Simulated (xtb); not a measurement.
# One shape, several levels: CH5NSiTe (SMILES [H]/N=C\[Te][SiH3])

Wanted: a comparison of 3 runs (GFN-FF, GFN2-xTB, GFN1-xTB) of CH5NSiTe. 

The results are computed with xtb 6.7.1.

3 further runs of the same task are left out: 2 that didn't finish, 1 set aside as unsound or not needed.

### 1 The molecule

CH5NSiTe has 9 atoms, charge 0, and is taken as a singlet. SMILES: `[H]/N=C\[Te][SiH3]`. Geometry: optimised at GFN2-xTB. This is one conformer, not always the lowest.

Bond lengths: N1–C2 1.241 Å, C2–Te3 2.170 Å, Te3–Si4 2.490 Å, N1–H5 1.018 Å, C2–H6 1.082 Å, Si4–H7 1.460 Å, Si4–H8 1.455 Å, Si4–H9 1.461 Å. Some angles: N1–C2–Te3 129.1°, C2–Te3–Si4 89.6°, N1–C2–H6 116.4°, Te3–C2–H6 114.5°, C2–N1–H5 117.0°, Te3–Si4–H7 110.9°, Te3–Si4–H8 105.5°, Te3–Si4–H9 111.6°, H7–Si4–H8 110.3°, H7–Si4–H9 108.3°.

### 2 Energy and forces at GFN-FF (run 1)

input.inp

```
$chrg 0
$spin 0
$end
```

input.xyz

```xyz
9

N      0.26686000     1.83579000    -1.39338000
C      0.80581000     1.39037000    -0.36752000
Te     1.63352000    -0.58230000    -0.00449000
Si    -0.60450000    -1.36452000     0.75675000
H      0.20337000     1.20816000    -2.19194000
H      0.87910000     2.06937000     0.47216000
H     -1.61055000    -1.15421000    -0.28082000
H     -0.44860000    -2.78527000     1.02875000
H     -1.03631000    -0.66368000     1.96328000
```

The run is started by

```sh
xtb input.xyz --input input.inp --gff --grad > run.log
```

The log of the run:

```text
* xtb version 6.7.1
[...]
         ::                     SUMMARY                     ::
         :::::::::::::::::::::::::::::::::::::::::::::::::::::
         :: total energy              -1.085093152991 Eh    ::
         :: gradient norm              0.053276447231 Eh/a0 ::
         ::.................................................::
         :: bond energy               -1.127266624947 Eh    ::
         :: angle energy               0.016872303373 Eh    ::
         :: torsion energy             0.000051186771 Eh    ::
         :: repulsion energy           0.056041493522 Eh    ::
         :: electrostat energy        -0.025469459393 Eh    ::
         :: dispersion energy         -0.004837445825 Eh    ::
         :: HB energy                 -0.000000966905 Eh    ::
         :: XB energy                  0.000000000000 Eh    ::
         :: bonded atm energy         -0.000483639587 Eh    ::
         :: external energy            0.000000000000 Eh    ::
         :: add. restraining           0.000000000000 Eh    ::
         :: total charge              -0.000000000000 e     ::
[...]
molecular dipole:
                 x           y           z       tot (Debye)
 q only:       -0.040      -0.798       0.369       2.239
           -------------------------------------------------
          | TOTAL ENERGY               -1.085093152991 Eh   |
          | GRADIENT NORM               0.053276447231 Eh/α |
           -------------------------------------------------
########################################################################
[WARNING] Runtime exception occurred
-1- gfnff_setup: Could not read topology file.
########################################################################
[...]
```

Standard error:

```text
normal termination of xtb
```

It took 0.018 s on 1 thread of Arm Neoverse N1, shared host.

### 3 The charge distribution at GFN2-xTB (GBSA ch2cl2) (run 2)

in.coord

```
$coord angs
     0.2668600     1.8357900    -1.3933800  N
     0.8058100     1.3903700    -0.3675200  C
     1.6335200    -0.5823000    -0.0044900  Te
    -0.6045000    -1.3645200     0.7567500  Si
     0.2033700     1.2081600    -2.1919400  H
     0.8791000     2.0693700     0.4721600  H
    -1.6105500    -1.1542100    -0.2808200  H
    -0.4486000    -2.7852700     1.0287500  H
    -1.0363100    -0.6636800     1.9632800  H
$end
```

The run is started by

```sh
xtb in.coord --vfukui --gbsa ch2cl2 --gfn 2 --wbo --dipole > out.txt 2> xtb.err
```

The log of the run:

```text
* xtb version 6.7.1
[...]
      * Solvation model:               GBSA
        Solvent                        ch2cl2
[...]
        Solvent mass                       8.4930E+01 g/mol
[...]
          :  # basis functions                  33          :
[...]
          :  # electrons                        24          :
[...]
          :  Hamiltonian                  GFN2-xTB          :
[...]
          :  net charge                          0          :
          :  unpaired electrons                  0          :
[...]
         ::                     SUMMARY                     ::
         :::::::::::::::::::::::::::::::::::::::::::::::::::::
         :: total energy             -12.399464786526 Eh    ::
         :: w/o Gsasa/hb/shift       -12.390820017007 Eh    ::
         :: gradient norm              0.007387656137 Eh/a0 ::
         :: HOMO-LUMO gap              2.660178629724 eV    ::
         ::.................................................::
         :: SCC energy               -12.526187211518 Eh    ::
         :: -> isotropic ES            0.019672552333 Eh    ::
         :: -> anisotropic ES          0.002118834783 Eh    ::
         :: -> anisotropic XC          0.009013347949 Eh    ::
         :: -> dispersion             -0.006637735131 Eh    ::
         :: -> Gsolv                  -0.010073525374 Eh    ::
         ::    -> Gelec               -0.001428755855 Eh    ::
         ::    -> Gsasa               -0.013085598692 Eh    ::
         ::    -> Ghb                  0.000000000000 Eh    ::
         ::    -> Gshift               0.004440829173 Eh    ::
[...]
          | TOTAL ENERGY              -12.399464786526 Eh   |
          | GRADIENT NORM               0.007387656137 Eh/α |
          | HOMO-LUMO GAP               2.660178629724 eV   |
           -------------------------------------------------
[...]
```

Standard error:

```text
normal termination of xtb
```

Run time: 0.05 s. Hardware: 1 thread of Arm Neoverse N1, shared host.

Atomic charges (e):

```
atom  Mulliken
  N1    -0.312
  C2    +0.034
 Te3    -0.034
 Si4    +0.418
  H5    +0.154
  H6    +0.035
  H7    -0.096
  H8    -0.106
  H9    -0.092
```

### 4 Energy and gradient at GFN1-xTB (run 3)

.CHRG

```
0
```

.UHF

```
0
```

Edit input.xyz of step 2 so:

```diff
@@ -1,3 +1,3 @@
 9
-
+CH5NSiTe
 N      0.26686000     1.83579000    -1.39338000
```

The run is started by

```sh
xtb input.xyz --gfn 1 --grad --json > input.out 2> xtb.err
```

The log of the run:

```text
* xtb version 6.7.1
[...]
          :  # basis functions                  38          :
[...]
          :  # electrons                        24          :
[...]
          :  Hamiltonian                  GFN1-xTB          :
[...]
          :  net charge                          0          :
          :  unpaired electrons                  0          :
[...]
   *** convergence criteria satisfied after 11 iterations ***
[...]
         ::                     SUMMARY                     ::
         :::::::::::::::::::::::::::::::::::::::::::::::::::::
         :: total energy             -13.630106758797 Eh    ::
         :: gradient norm              0.030595987940 Eh/a0 ::
         :: HOMO-LUMO gap              3.140440825450 eV    ::
         ::.................................................::
         :: SCC energy               -13.752927468792 Eh    ::
         :: -> electrostatic           0.016692970923 Eh    ::
         :: repulsion energy           0.126391681782 Eh    ::
         :: dispersion energy         -0.003570971787 Eh    ::
         :: halogen bond corr.         0.000000000000 Eh    ::
         :: add. restraining           0.000000000000 Eh    ::
         :: total charge              -0.000000000000 e     ::
         :::::::::::::::::::::::::::::::::::::::::::::::::::::
[...]
        12        2.0000           -0.3893585             -10.5950 (HOMO)
        13                         -0.2739494              -7.4545 (LUMO)
[...]
          | TOTAL ENERGY              -13.630106758797 Eh   |
          | GRADIENT NORM               0.030595987940 Eh/α |
          | HOMO-LUMO GAP               3.140440825450 eV   |
           -------------------------------------------------
[...]
```

Standard error:

```text
normal termination of xtb
```

It took 0.034 s on 1 thread of Arm Neoverse N1, shared host.

### 5 All runs side by side

```
run                   level        task  energy (Eh)  dipole moment (D)  dispersion energy (kJ/mol)  largest force (eV/Å)  wall time
  1                  GFN-FF    gradient    -1.085093               2.24                      -12.70                 1.850    0.018 s
  2  GFN2-xTB (GBSA ch2cl2)  properties   -12.399465               2.13                      -17.43                     –     0.05 s
  3                GFN1-xTB    gradient   -13.630107               1.49                       -9.38                 1.023    0.034 s
```

### 6 What came out

| quantity | value |
| --- | --- |
| run 3: total energy | -13.63011 Eh |
| run 3: dipole moment | 1.49 D |
| run 3: HOMO energy | -10.60 eV |
| run 3: LUMO energy | -7.45 eV |
| run 3: HOMO–LUMO gap | 3.14 eV |
| run 3: dispersion energy | -9.38 kJ/mol |
| run 3: largest force on an atom | 1.023 eV/Å |

In words: The dipole moment (its size) runs from 1.49 D (GFN1-xTB) to 2.24 D (GFN-FF). Force-field and semi-empirical energies have zeros of their own, so their totals don't compare. All runs together took 0.1 s, the longest 0.05 s.
